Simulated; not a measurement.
# 4 H2O + 1 H2CO in a periodic box: molecular dynamics, part 2 of 2

Purpose: to see how the packed molecules move, order and perhaps react. The start is relaxed first. Runs: 300 steps of 0.5 fs under a Langevin thermostat at 350 K; 200 steps of 0.5 fs under a Nosé-Hoover thermostat at 350 K. The molecules were packed at random to 1.041 g/cm³.

DFT PBE+D3(BJ), plane waves, PAW, scalar-relativistic, no spin polarisation. Earlier steps stand in the parts before.

### 7 Frames from the trajectory

Positions (Å) and forces (eV/Å):

```xyz
16
Lattice="5.461 0.000 0.000 0.000 5.461 0.000 0.000 0.000 5.461" Properties=species:S:1:pos:R:3:forces:R:3 pbc="T T T" time_fs=25.0 T=148 dE=0.5765
O     3.834    4.065    6.326    0.578   -1.167    0.187
H     3.510    4.842    5.847   -0.250    0.776   -0.470
H     4.133    3.471    5.585   -0.020    0.388    0.328
O     0.876    0.435    3.123   -1.503    0.366    0.263
H     0.080    1.055    3.121    0.557   -0.290    0.969
H     1.111    0.594    2.213    0.768   -0.005   -1.159
O     4.492    2.499    3.751   -1.278    0.429   -0.845
H     3.732    1.884    4.109    0.864    0.639   -0.914
H     4.154    3.096    2.991    0.381   -1.279    1.486
O     2.788    0.711   -0.631    0.572    1.781    2.204
H     2.401    1.435    0.013    0.292   -1.750   -1.441
H     2.044    0.485   -1.227   -0.792    0.201   -0.571
O     1.127    2.312    0.835    0.350    1.080    1.133
C     1.391    3.351    1.473    0.290   -0.384   -2.139
H     1.484    4.330    0.864   -0.512   -0.767    0.961
H     1.643    3.348    2.554   -0.298   -0.015    0.009
16
Lattice="5.461 0.000 0.000 0.000 5.461 0.000 0.000 0.000 5.461" Properties=species:S:1:pos:R:3:forces:R:3 pbc="T T T" time_fs=50.0 T=252 dE=0.6106
O     3.874    4.000    6.250   -0.647    0.205   -0.820
H     3.455    4.850    5.850    0.715   -1.121    0.198
H     4.070    3.391    5.467   -0.103    0.964    0.604
O     0.914    0.537    3.114    1.543   -1.033   -2.682
H     0.368    1.161    3.567   -1.373    1.420    0.571
H     0.964    0.892    2.139   -0.055   -0.515    2.171
O     4.495    2.397    3.817    0.593    1.381   -0.713
H     3.819    1.796    4.160   -0.812   -0.913    0.290
H     4.117    2.812    3.009    0.284   -0.156    0.351
O     2.856    0.720   -0.514    0.373   -1.490   -1.086
H     2.269    1.248    0.004   -0.986    1.169    1.377
H     2.184    0.382   -1.186    0.415    0.233   -0.292
O     1.064    2.295    0.808    1.026    0.598    1.113
C     1.410    3.347    1.386   -1.278   -0.338   -0.073
H     0.887    4.254    0.960    0.815    0.147    0.239
H     1.908    3.451    2.427   -0.510   -0.549   -1.249
16
Lattice="5.461 0.000 0.000 0.000 5.461 0.000 0.000 0.000 5.461" Properties=species:S:1:pos:R:3:forces:R:3 pbc="T T T" time_fs=75.0 T=304 dE=0.6559
O     3.940    3.904    6.104   -0.380    0.870    1.242
H     3.700    4.810    5.822   -0.435    0.190    0.266
H     4.271    3.594    5.267    0.565   -1.110   -1.125
O     0.940    0.589    3.103   -0.877    1.388    0.104
H     0.148    1.234    3.355    1.265   -0.969   -0.267
H     1.287    1.049    2.292   -0.477   -0.486    0.511
O     4.488    2.402    3.834    1.044   -1.027    1.831
H     3.799    1.808    4.272    0.054   -0.044   -0.005
H     4.095    2.747    3.068   -1.057    1.024   -2.189
O     2.816    0.736   -0.475   -0.684    1.198    1.881
H     2.338    1.214    0.289    1.004   -0.670   -1.090
H     2.045    0.741   -1.097   -0.328   -0.556   -1.018
O     0.972    2.307    0.873    0.336   -1.823   -0.613
C     1.306    3.299    1.454   -0.061    1.785    2.367
H     1.043    4.274    1.064    0.088    0.899   -0.665
H     1.653    3.385    2.571   -0.056   -0.667   -1.231
16
Lattice="5.461 0.000 0.000 0.000 5.461 0.000 0.000 0.000 5.461" Properties=species:S:1:pos:R:3:forces:R:3 pbc="T T T" time_fs=100.0 T=293 dE=0.6988
O     3.985    3.990    6.087    0.159   -1.168   -0.985
H     3.539    4.707    5.586   -0.046    0.443    0.444
H     4.177    3.332    5.324   -0.068    0.902    1.148
O     1.050    0.603    3.105    1.768   -1.937    1.101
H     0.431    1.208    3.455   -1.682    1.704    1.200
H     0.818    0.605    2.200   -0.135    0.088   -2.016
O     4.506    2.439    3.788    0.150    0.600   -1.006
H     3.817    1.770    3.946   -0.452   -0.334    0.614
H     4.224    2.881    2.952    0.219   -0.129    0.408
O     2.760    0.804   -0.397    1.074   -0.481   -0.001
H     2.110    1.308    0.114   -0.333    0.294    0.061
H     2.312    0.532   -1.219   -0.762   -0.002   -0.330
O     0.964    2.297    1.024    0.038    0.418   -0.169
C     1.136    3.354    1.620   -0.049   -1.635   -0.570
H     1.222    4.271    1.083    0.101    1.252   -0.798
H     1.205    3.386    2.703    0.017   -0.016    0.900
16
Lattice="5.461 0.000 0.000 0.000 5.461 0.000 0.000 0.000 5.461" Properties=species:S:1:pos:R:3:forces:R:3 pbc="T T T" time_fs=125.0 T=319 dE=0.7036
O     3.899    4.151    6.042    0.989   -0.476   -0.276
H     3.640    5.084    5.849   -0.233   -0.144   -0.198
H     4.463    3.873    5.265   -0.832    0.263    0.728
O     1.015    0.641    3.174   -0.755    0.782   -0.279
H     0.211    1.303    3.319    1.243   -0.930   -0.306
H     1.383    0.825    2.263   -0.776    0.063    1.009
O     4.443    2.431    3.673    0.828    0.678   -1.552
H     3.791    1.972    4.232   -0.857   -0.637    0.094
H     4.079    2.660    2.772    0.038   -0.288    1.251
O     2.660    0.887   -0.288   -0.475    0.350   -1.205
H     2.298    1.687    0.147   -0.088   -0.329   -0.131
H     1.969    0.732   -1.095    0.957    0.206    0.976
O     0.895    2.358    0.961   -0.163    0.530   -0.050
C     1.042    3.399    1.597    0.401   -0.691   -2.324
H     1.294    4.341    1.090   -0.127    0.347   -0.195
H     1.030    3.347    2.640   -0.149    0.275    2.458
16
Lattice="5.461 0.000 0.000 0.000 5.461 0.000 0.000 0.000 5.461" Properties=species:S:1:pos:R:3:forces:R:3 pbc="T T T" time_fs=150.0 T=330 dE=0.8070
O     3.945    4.272    6.122    0.286   -0.549    1.804
H     3.245    4.935    6.019   -0.015    0.393   -0.796
H     4.007    3.713    5.351   -0.078   -0.058   -0.900
O     0.962    0.756    3.310   -0.897    0.275    0.223
H     0.132    1.374    3.359    0.678   -0.524    0.321
H     1.138    0.816    2.362    0.318   -0.078   -0.268
O     4.452    2.423    3.498   -0.925   -0.270    1.427
H     3.815    2.032    4.222    0.577    0.043   -1.125
H     3.919    2.565    2.705   -0.193    0.155   -0.206
O     2.782    1.044   -0.268   -1.305   -0.352   -0.709
H     2.350    1.520    0.462   -0.062    0.178   -0.109
H     1.950    0.821   -0.888    1.456    0.588    0.352
O     0.799    2.489    0.877    0.150    0.081    0.335
C     0.979    3.467    1.584   -0.851    1.379   -2.581
H     0.777    4.528    1.158    0.284   -0.919    0.182
H     1.221    3.437    2.607    0.578   -0.342    2.047
```

On run 1: Against a set 350 K the second half averages 336 K with a spread of 41 K (in equilibrium 16 atoms would scatter by about 71 K, over a far longer run). Over the second half H atoms stand 0.3 Å (root mean square) from where they began, and the farthest move is 0.8 Å.

### 8 Run 2

200 steps of 0.5 fs under a Nosé-Hoover thermostat at 350 K, starting from the last frame of an earlier run, at rest.

input.yaml reads:

```yaml
crystal:
  lattice:
    - [5.461438, 0.0, 0.0]
    - [0.0, 5.461438, 0.0]
    - [0.0, 0.0, 5.461438]
  atoms:
    - { symbol: O, position: [0.72233965, 0.78229503, 1.12089676] }
    - { symbol: H, position: [0.59415692, 0.90364192, 1.10205029] }
    - { symbol: H, position: [0.73365906, 0.67977043, 0.97986364] }
    - { symbol: O, position: [0.17608045, 0.13850498, 0.60606126] }
    - { symbol: H, position: [0.02423416, 0.25152458, 0.61498046] }
    - { symbol: H, position: [0.20837716, 0.14931484, 0.43248095] }
    - { symbol: O, position: [0.81521077, 0.44366317, 0.64056616] }
    - { symbol: H, position: [0.6984874, 0.37207601, 0.77299236] }
    - { symbol: H, position: [0.71755477, 0.46957715, 0.49531857] }
    - { symbol: O, position: [0.50931948, 0.19118596, -0.04905852] }
    - { symbol: H, position: [0.43032385, 0.2783304, 0.08465678] }
    - { symbol: H, position: [0.3569959, 0.15029346, -0.1626234] }
    - { symbol: O, position: [0.1462906, 0.45565927, 0.16060524] }
    - { symbol: C, position: [0.17920088, 0.63482623, 0.29003494] }
    - { symbol: H, position: [0.14230496, 0.82903352, 0.21202167] }
    - { symbol: H, position: [0.2235304, 0.62935734, 0.47724723] }
basis:
  ecutwfc: 420.0
kpoints:
  mp_grid: { grid: [1, 1, 1] }
hamiltonian:
  xc: pbe
  dispersion: d3bj
scf:
  occupations: { method: fermi_dirac, width: 0.02 }
  lower_state_search: "off"
  max_iter: 53
md:
  timestep: 0.5
  n_steps: 200
  ensemble: nvt_nose_hoover
  temperature: 350.0
  initial_velocities: zero
  seed: 796661
  nose_hoover: { tau: 100.0, chain_length: 1 }
```

On the command line:

```sh
> dft run input.yaml --threads 1 --pin off --max-ram 3072MiB --backend cpu --events-out ev --progress --plain --runs-dir out
```

Standard output (excerpt; [...] marks lines left out):

```text
Warning: md: disabling space-group detection — thermal motion breaks the input geometry's symmetry, so no spatial operation reduces the k-mesh or symmetrises the density; time reversal is kept, so that k and −k are solved as one point where they differ and the mesh holds both, and exact [...]
Warning: RAYON_NUM_THREADS=1 ignored (pool sized by the plan → 1); use --threads N
[...]
Pseudopotentials: kind: paw
Pseudopotential: O, paw, valence charge 6, recommended cutoff 420 eV (normal), O.paw
Pseudopotential: H, paw, valence charge 1, recommended cutoff 420 eV (normal), H.paw
[...]
md step     8: t =     4.00 fs  T =   123.2 K  F+E_penalty+E_count = -3247.83416609 eV  E_kin = 0.238850 eV  conserved = -3247.59559099 eV  (4 SCF iters)
[...]
md step    12: t =     6.00 fs  T =   114.1 K  F+E_penalty+E_count = -3247.81452988 eV  E_kin = 0.221291 eV  conserved = -3247.59382668 eV  (3 SCF iters)
[...]
md step    16: t =     8.00 fs  T =   202.5 K  F+E_penalty+E_count = -3247.98780568 eV  E_kin = 0.392663 eV  conserved = -3247.59637240 eV  (4 SCF iters)
md step    17: t =     8.50 fs  T =   206.8 K  F+E_penalty+E_count = -3247.99569338 eV  E_kin = 0.400871 eV  conserved = -3247.59627637 eV  (3 SCF iters)
```

### 9 The log goes on: dynamics from the last frame of the run before

Output, continued (excerpt; [...] marks lines left out):

```text
md step    18: t =     9.00 fs  T =   200.8 K  F+E_penalty+E_count = -3247.98368408 eV  E_kin = 0.389402 eV  conserved = -3247.59596701 eV  (3 SCF iters)
[...]
md step    32: t =    16.00 fs  T =   202.8 K  F+E_penalty+E_count = -3247.98252685 eV  E_kin = 0.393170 eV  conserved = -3247.59509658 eV  (3 SCF iters)
[...]
  atom   4  O      0.29409283     0.67698192    -0.21853672
  atom   5  H     -0.07847470    -0.39894122     0.25000363
  atom   6  H     -0.14701534    -0.49188852     0.25200804
  atom   7  O     -0.59416505    -0.27268756     0.54282434
  atom   8  H      0.58532341    -0.10472248    -0.04912206
[...]
--- MD trajectory: 200 steps, t = 0.0 → 100.0 fs ---
  final state: T = 321.9 K   F+E_penalty+E_count = -3248.00794109 eV   E_kin = 0.624207 eV
  conserved energy: peak-to-peak 3.805e-3 eV (2.378e-4 eV/atom) over 100.0 fs
```

It took 2.1 min on 1 thread of Arm Neoverse V1, shared host; peak memory 0.3 GiB.

### 10 Frames and traces

One step in 8; energies are changes from step 0; msd is the mean square displacement from the start, the centre of mass held:

```csv
time (fs),T (K),potential energy change (meV/atom),conserved energy change (meV/atom),msd H (Å²),msd O (Å²),msd C (Å²)
0.0,0,0.0,0.00,0.000,0.000,0.000
4.0,123,-15.1,-0.16,0.004,0.000,0.000
8.0,203,-24.7,-0.21,0.012,0.000,0.000
12.0,148,-17.8,-0.05,0.031,0.001,0.000
16.0,203,-24.3,-0.13,0.053,0.001,0.001
20.0,223,-26.7,-0.20,0.077,0.002,0.002
24.0,151,-17.7,-0.06,0.103,0.004,0.002
28.0,164,-18.9,-0.09,0.122,0.006,0.006
32.0,192,-22.2,-0.19,0.134,0.009,0.008
36.0,188,-21.4,-0.12,0.129,0.013,0.011
40.0,196,-21.8,-0.04,0.118,0.017,0.019
44.0,258,-29.0,-0.15,0.117,0.020,0.022
48.0,245,-26.9,-0.17,0.121,0.025,0.027
52.0,171,-17.3,-0.05,0.121,0.031,0.035
56.0,213,-22.0,-0.13,0.120,0.037,0.036
60.0,274,-28.8,-0.19,0.107,0.045,0.041
64.0,261,-26.4,-0.08,0.093,0.054,0.050
68.0,233,-22.3,-0.07,0.103,0.065,0.050
72.0,294,-29.1,-0.23,0.113,0.076,0.054
76.0,328,-32.3,-0.18,0.138,0.087,0.058
80.0,240,-20.6,-0.03,0.187,0.097,0.054
84.0,257,-21.8,-0.07,0.218,0.111,0.062
88.0,259,-21.3,-0.11,0.247,0.126,0.068
92.0,258,-20.3,-0.11,0.259,0.142,0.069
96.0,349,-30.4,-0.21,0.257,0.158,0.084
100.0,322,-25.9,-0.13,0.276,0.174,0.091
```

time (fs), T (K) and a bar:
```
      0.0          0 
      4.5        110 #########
      8.5        207 ##################
     13.0        193 #################
     17.5        161 ##############
     21.5        185 ################
     26.0        226 ###################
     30.5        172 ###############
     35.0        145 ############
     39.0        205 ##################
     43.5        269 #######################
     48.0        245 #####################
     52.0        171 ###############
     56.5        200 #################
     61.0        295 #########################
     65.0        301 ##########################
     69.5        205 ##################
     74.0        255 ######################
     78.5        287 #########################
     82.5        290 #########################
     87.0        260 ######################
     91.5        253 ######################
     95.5        350 ##############################
    100.0        322 ############################
```

Pair distribution over the second half of the run:

| r (Å) | g H–H | g O–H | g O–O |
| --- | --- | --- | --- |
| 0.68 | 0.00 | 0.00 | 0.00 |
| 0.84 | 0.00 | 0.27 | 0.00 |
| 1.00 | 0.00 | 12.42 | 0.00 |
| 1.16 | 0.00 | 0.27 | 0.00 |
| 1.32 | 0.05 | 0.00 | 0.00 |
| 1.48 | 1.93 | 0.09 | 0.00 |
| 1.64 | 1.08 | 0.73 | 0.00 |
| 1.80 | 0.28 | 1.00 | 0.00 |
| 1.96 | 0.56 | 1.27 | 0.00 |
| 2.12 | 1.26 | 1.10 | 0.00 |
| 2.28 | 0.81 | 0.30 | 0.00 |
| 2.44 | 0.83 | 0.21 | 0.00 |
| 2.60 | 1.07 | 0.28 | 1.51 |

First peaks of g(r) (not always the tallest), and, where a minimum follows, the mean number of second-named atoms round a first-named one up to the next minimum:

| pair | peak (Å) | height | minimum (Å) | neighbours |
| --- | --- | --- | --- | --- |
| H–H | 1.56 | 2.2 | 1.72 | 0.8 |
| O–H | 1.00 | 12.4 | 1.24 | 1.6 |

### 11 Frames from the trajectory

Positions (Å) and forces (eV/Å):

```xyz
16
Lattice="5.461 0.000 0.000 0.000 5.461 0.000 0.000 0.000 5.461" Properties=species:S:1:pos:R:3:forces:R:3 pbc="T T T" time_fs=16.5 T=180 dE=-0.3444
O     3.916    4.238    6.148   -0.025    0.200   -0.031
H     3.643    5.144    5.835   -0.155   -0.484    0.170
H     4.211    3.794    5.328   -0.056   -0.020    0.081
O     0.970    0.732    3.313    0.707   -0.584   -0.259
H     0.236    1.365    3.409   -0.773    0.567    0.341
H     1.166    0.863    2.373    0.172   -0.094   -0.254
O     4.407    2.435    3.526    1.109    0.991   -0.531
H     3.812    1.881    4.034   -1.099   -0.614    0.794
H     3.990    2.713    2.699   -0.234    0.049   -0.124
O     2.772    1.039   -0.279    1.020    0.480    0.915
H     2.255    1.658    0.268    0.159    0.043    0.239
H     2.167    0.964   -1.027   -1.094   -0.705   -1.273
O     0.807    2.489    0.890   -0.010   -0.058   -0.106
C     0.979    3.493    1.557    0.778   -1.038    1.865
H     0.892    4.480    1.135   -0.067    0.982   -0.468
H     1.252    3.399    2.701   -0.433    0.285   -1.360
16
Lattice="5.461 0.000 0.000 0.000 5.461 0.000 0.000 0.000 5.461" Properties=species:S:1:pos:R:3:forces:R:3 pbc="T T T" time_fs=33.5 T=152 dE=-0.2753
O     3.867    4.177    6.183    0.546    0.458   -0.220
H     3.786    5.126    5.892   -0.370   -0.488    0.222
H     4.452    3.788    5.494   -0.499   -0.028    0.135
O     0.997    0.689    3.298   -0.914    0.265    0.167
H     0.228    1.323    3.522    0.577   -0.536   -0.537
H     1.224    0.898    2.369   -0.172    0.095    0.249
O     4.351    2.469    3.570   -0.578    0.118    0.134
H     3.573    2.052    4.087    0.801   -0.060   -0.424
H     3.975    2.901    2.776    0.189   -0.115    0.173
O     2.785    1.060   -0.352   -0.871   -0.825   -0.614
H     2.268    1.785    0.049   -0.111   -0.189    0.139
H     2.056    0.584   -0.955    1.226    1.304    0.562
O     0.827    2.496    0.916    0.171   -0.364   -0.045
C     1.026    3.528    1.531   -0.027    0.850   -1.755
H     1.137    4.514    0.944   -0.062   -0.662    0.709
H     1.088    3.537    2.607    0.095    0.177    1.106
16
Lattice="5.461 0.000 0.000 0.000 5.461 0.000 0.000 0.000 5.461" Properties=species:S:1:pos:R:3:forces:R:3 pbc="T T T" time_fs=50.0 T=220 dE=-0.3781
O     3.862    4.127    6.259   -0.101   -0.458   -0.806
H     3.323    4.867    5.921    0.081    0.741    0.215
H     4.002    3.667    5.385    0.317   -0.116    0.658
O     0.965    0.635    3.262    0.916   -0.528   -0.421
H     0.159    1.128    3.466   -0.612    0.725    0.005
H     1.257    1.001    2.401   -0.501    0.055    0.119
O     4.328    2.543    3.609    0.651    0.928   -0.710
H     3.670    1.952    4.021   -0.492   -0.246    0.530
H     3.918    3.002    2.845    0.189   -0.282    0.158
O     2.806    1.064   -0.410    0.708    0.039    1.274
H     2.255    1.652    0.152    0.084    0.036   -0.025
H     2.193    0.916   -1.143   -1.263   -0.652   -0.946
O     0.882    2.490    0.948    0.500    0.186    0.141
C     1.067    3.580    1.480   -0.570   -0.598    0.856
H     1.322    4.473    0.902   -0.057    0.424   -0.423
H     0.947    3.740    2.599    0.150   -0.253   -0.624
16
Lattice="5.461 0.000 0.000 0.000 5.461 0.000 0.000 0.000 5.461" Properties=species:S:1:pos:R:3:forces:R:3 pbc="T T T" time_fs=66.5 T=304 dE=-0.5005
O     3.827    4.079    6.333   -0.308    0.498   -0.378
H     3.564    4.960    5.965    0.007    0.095    0.359
H     3.840    3.592    5.482    0.352   -0.233   -0.018
O     0.903    0.613    3.194   -0.354    0.071    0.446
H     0.207    1.196    3.587   -0.037    0.015   -0.263
H     0.994    1.018    2.304    0.151    0.179    0.074
O     4.361    2.650    3.638   -0.091   -0.094    0.184
H     3.739    2.064    4.168   -0.043   -0.101   -0.399
H     3.899    2.853    2.801    0.157    0.078    0.207
O     2.786    1.033   -0.456   -0.597   -0.908   -0.355
H     2.355    1.569    0.238   -0.306    0.022   -0.193
H     2.001    0.718   -1.075    1.166    0.754    0.428
O     1.003    2.463    0.984    0.046    0.652    0.009
C     1.045    3.614    1.428   -0.062   -0.418    0.205
H     1.095    4.525    0.762   -0.063   -0.496    0.115
H     1.022    3.818    2.530   -0.019   -0.114   -0.421
16
Lattice="5.461 0.000 0.000 0.000 5.461 0.000 0.000 0.000 5.461" Properties=species:S:1:pos:R:3:forces:R:3 pbc="T T T" time_fs=83.5 T=273 dE=-0.3824
O     3.770    4.070    6.391    0.034    0.138    1.081
H     3.797    5.032    6.228   -0.183   -0.216   -0.433
H     4.117    3.625    5.603   -0.098    0.137   -0.704
O     0.792    0.633    3.146   -0.518    0.642    0.423
H     0.122    1.294    3.493    0.337   -0.433    0.001
H     1.042    1.139    2.347    0.241   -0.033   -0.414
O     4.395    2.741    3.695    0.556   -0.164    0.402
H     3.753    2.050    4.015   -0.233    0.265   -0.209
H     4.178    3.101    2.815   -0.425   -0.150    0.082
O     2.779    0.947   -0.475    0.907    0.999    1.244
H     2.107    1.558   -0.087    0.397    0.108    0.521
H     2.252    0.715   -1.224   -1.139   -1.125   -1.887
O     1.139    2.433    1.008   -0.220   -0.275    0.115
C     1.010    3.594    1.375    0.106   -0.094    0.042
H     0.795    4.372    0.619    0.295    0.299    0.073
H     1.048    3.890    2.451   -0.058   -0.097   -0.337
16
Lattice="5.461 0.000 0.000 0.000 5.461 0.000 0.000 0.000 5.461" Properties=species:S:1:pos:R:3:forces:R:3 pbc="T T T" time_fs=100.0 T=322 dE=-0.4150
O     3.755    4.087    6.461   -0.212    0.386    0.001
H     3.360    4.980    6.274    0.545   -0.437   -0.368
H     3.889    3.682    5.569    0.016    0.323    0.243
O     0.684    0.679    3.107    0.294    0.677   -0.218
H     0.108    1.425    3.429   -0.079   -0.399    0.250
H     1.063    1.170    2.324   -0.147   -0.492    0.252
O     4.445    2.813    3.779   -0.594   -0.273    0.543
H     3.643    2.250    3.990    0.585   -0.105   -0.049
H     4.190    3.369    3.025   -0.097    0.110   -0.357
O     2.799    0.878   -0.546   -1.601   -1.008   -1.547
H     2.155    1.473   -0.094    0.120    0.096    0.168
H     2.114    0.444   -1.236    1.329    1.210    1.217
O     1.234    2.384    1.027   -0.286   -0.575   -0.459
C     1.019    3.553    1.298    0.309    0.450    0.994
H     1.059    4.349    0.529   -0.159    0.028    0.003
H     0.842    3.856    2.369   -0.022    0.008   -0.673
```

Reading of run 2. Against a set 350 K the second half averages 262 K with a spread of 42 K (in equilibrium 16 atoms would scatter by about 74 K, over a far longer run). The conserved energy strays from its start by at most 0.24 meV/atom, 0.9 % of the mean kinetic energy, so a step of 0.5 fs is short enough over this time. Over the second half H atoms stand 0.4 Å (root mean square) from where they began, and the farthest move is 0.9 Å.

### 12 Summary of results

The summary covers parts 1 to 2.

```
                                     quantity                                    value
                      relaxation of the start                 14 moves, 4.535 eV lower
                                run 1: length                      300 steps of 0.5 fs
      run 1: temperature, first and last step                            328 and 330 K
              run 1: temperature, second half            mean 336 K, from 257 to 420 K
         run 1: potential energy, second half  +43 meV/atom from this run's first step
 run 1: mean square displacement, second half             H 0.109, O 0.076, C 0.067 Å²
                                run 2: length                      200 steps of 0.5 fs
      run 2: temperature, first and last step                              0 and 322 K
              run 2: temperature, second half            mean 262 K, from 167 to 350 K
         run 2: potential energy, second half  -24 meV/atom from this run's first step
run 2: largest change of the conserved energy                            0.24 meV/atom
 run 2: mean square displacement, second half             H 0.168, O 0.089, C 0.057 Å²
```

What this shows: Mean temperatures of the second halves: 336 K, 262 K. In the last run: over the second half H atoms stand 0.4 Å (root mean square) from where they began, and the farthest move is 0.9 Å. A run of 100 fs with 16 atoms shows the motion but fixes no equilibrium value. The nuclei move classically, without zero-point motion, which matters most for hydrogen.
